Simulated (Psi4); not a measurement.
# BCl2F (dichlorofluoroborane): MN15/aug-cc-pVDZ (sweep point 4)

Aim: the vertical singlet–triplet gap of BCl2F (dichlorofluoroborane) at MN15/aug-cc-pVDZ (sweep point 4), from 2 runs. 

The calculation is run with Psi4 1.11.

4 further runs of the same task are left out: 4 set aside as unsound or not needed.

## (1) The structure to begin with

BCl2F: 4 atoms, total charge 0, spin state singlet. As SMILES, `FB(Cl)Cl`. The coordinates come from a PBE0-D4/def2-TZVP relaxation.

Bond lengths: F1–B2 1.310 Å, B2–Cl3 1.739 Å, B2–Cl4 1.739 Å. Angles: F1–B2–Cl3 119.3°, F1–B2–Cl4 119.3°, Cl3–B2–Cl4 121.5°.

## (2) A single-point energy at MN15/aug-cc-pVDZ (sweep point 4)

Input file bcl2f.dat:

```
memory 1.6 GB

molecule {
  F      0.114370    -1.165320    -0.781190
  B      0.007910    -0.080610    -0.054040
  Cl    -1.549540     0.373780     0.571420
  Cl     1.427260     0.872140     0.263810
  units angstrom
  symmetry c1
}

set puream true
set scf_type pk
set dft_radial_points 50
set dft_spherical_points 194

E, wfn = energy("mn15/aug-cc-pVDZ", return_wfn=True)
print_variables()
```

The run is started by

```
$ psi4 bcl2f.dat bcl2f.out -n 1
```

bcl2f.out, cut to the lines that bear on the results:

```text
[...]
  Running in c1 symmetry.
[...]
  Nuclear repulsion =  181.669072785720459
[...]
  Multiplicity = 1
[...]
  Nalpha       = 24
  Nbeta        = 24
[...]
    Number of basis functions: 100
[...]
   @RKS iter   1: -1044.86331215998371   -1.94086e-01   4.26474e-03 DIIS/ADIIS
[...]
   @RKS iter   8: -1044.93086158172014   -9.59926e-09   2.81345e-07 DIIS
[...]
    Orbital Energies [Eh]
    ---------------------
    Doubly Occupied:
       1A   -100.406644     2A   -100.406643     3A    -24.352931
       4A     -9.193654     5A     -9.193588     6A     -7.220735
       7A     -7.220731     8A     -7.213161     9A     -7.213160
      10A     -7.210297    11A     -7.210297    12A     -6.870585
      13A     -1.297729    14A     -0.920051    15A     -0.887412
      16A     -0.644862    17A     -0.569279    18A     -0.559778
      19A     -0.540356    20A     -0.453062    21A     -0.426858
      22A     -0.413198    23A     -0.392733    24A     -0.377076
[...]
  @RKS Final Energy: -1044.93086158172014
   => Energetics <=
    Nuclear Repulsion Energy =            181.6690727857204593
    One-Electron Energy =               -1804.9269796909729848
    Two-Electron Energy =                 618.6999562256040690
    DFT Exchange-Correlation Energy =     -40.3729109020716166
    Empirical Dispersion Energy =           0.0000000000000000
    VV10 Nonlocal Energy =                  0.0000000000000000
    Total Energy =                      -1044.9308615817201371
[...]
 Multipole Moments:
 ------------------------------------------------------------------------------------
     Multipole            Electronic (a.u.)      Nuclear  (a.u.)        Total (a.u.)
 ------------------------------------------------------------------------------------
 L = 1.  Multiply by 2.5417464519 to convert [e a0] to [Debye]
 Dipole X            :          0.0738839           -0.0786930           -0.0048090
 Dipole Y            :         -0.7528277            0.8018151            0.0489875
 Dipole Z            :         -0.5046776            0.5375133            0.0328357
 Magnitude           :                                                    0.0591700
[...]
```

Run time: 13 s. Hardware: 1 thread of Intel Xeon at 2.70GHz, shared host; peak memory 0.73 GiB.

## (3) The triplet, same level

Input file calc.dat:

```
memory 1600 mb

molecule geom {
  0 3
  F      0.114370    -1.165320    -0.781190
  B      0.007910    -0.080610    -0.054040
  Cl    -1.549540     0.373780     0.571420
  Cl     1.427260     0.872140     0.263810
  symmetry c1
}

set reference uks
set puream true
set scf_type pk
set dft_radial_points 50
set dft_spherical_points 194
set maxiter 100

e = energy("mn15/aug-cc-pVDZ")
```

The run is started by

```
$ psi4 -n 1 calc.dat calc.out
```

calc.out, cut to the lines that bear on the results:

```text
[...]
  Running in c1 symmetry.
[...]
  Nuclear repulsion =  181.669072785720459
[...]
  Multiplicity = 3
[...]
  Nalpha       = 25
  Nbeta        = 23
[...]
    Number of basis functions: 100
[...]
   @UKS iter   1: -1044.58356706125869    8.56592e-02   4.74683e-03 ADIIS/DIIS
[...]
   @UKS iter  11: -1044.68100977660265   -2.03843e-07   4.43019e-07 DIIS
[...]
   @S^2 Observed:                2.006380410E+00
[...]
    Orbital Energies [Eh]
    ---------------------
    Alpha Occupied:
       1A   -100.458030     2A   -100.458027     3A    -24.297019
       4A     -9.241061     5A     -9.241000     6A     -7.270086
       7A     -7.270083     8A     -7.262640     9A     -7.262636
      10A     -7.254622    11A     -7.254619    12A     -6.767924
      13A     -1.243688    14A     -0.947219    15A     -0.919965
      16A     -0.607034    17A     -0.551255    18A     -0.550117
      19A     -0.521204    20A     -0.453691    21A     -0.452573
      22A     -0.446192    23A     -0.426431    24A     -0.424414
      25A     -0.127903
    Alpha Virtual:
[...]
  @UKS Final Energy: -1044.68100977660265
   => Energetics <=
    Nuclear Repulsion Energy =            181.6690727857204593
    One-Electron Energy =               -1804.2357220031940415
    Two-Electron Energy =                 618.2468713405030485
    DFT Exchange-Correlation Energy =     -40.3612318996319672
    Empirical Dispersion Energy =           0.0000000000000000
    VV10 Nonlocal Energy =                  0.0000000000000000
    Total Energy =                      -1044.6810097766026502
[...]
 Multipole Moments:
 ------------------------------------------------------------------------------------
     Multipole            Electronic (a.u.)      Nuclear  (a.u.)        Total (a.u.)
 ------------------------------------------------------------------------------------
 L = 1.  Multiply by 2.5417464519 to convert [e a0] to [Debye]
 Dipole X            :          0.0294002           -0.0786930           -0.0492927
 Dipole Y            :         -0.2992810            0.8018151            0.5025342
 Dipole Z            :         -0.2006284            0.5375133            0.3368849
 Magnitude           :                                                    0.6070105
[...]
```

Wall time 16 s (1 thread of Intel Xeon at 2.70GHz, shared host); peak memory 0.73 GiB.

## (4) Outcome

Level: MN15/aug-cc-pVDZ (sweep point 4).

```
                                        quantity           value
                           singlet: total energy  -1044.93086 Eh
                          singlet: dipole moment          0.15 D
                            singlet: HOMO energy       -10.26 eV
                            singlet: LUMO energy        -0.58 eV
                          singlet: HOMO–LUMO gap         9.69 eV
                           triplet: total energy  -1044.68101 Eh
                          triplet: dipole moment          1.54 D
     triplet: HOMO energy (highest over α and β)        -3.48 eV
                                   triplet: ⟨S²⟩           2.006
vertical energy of the triplet above the singlet        6.799 eV
```

At this shape the triplet lies 6.80 eV (157 kcal/mol) above the singlet.
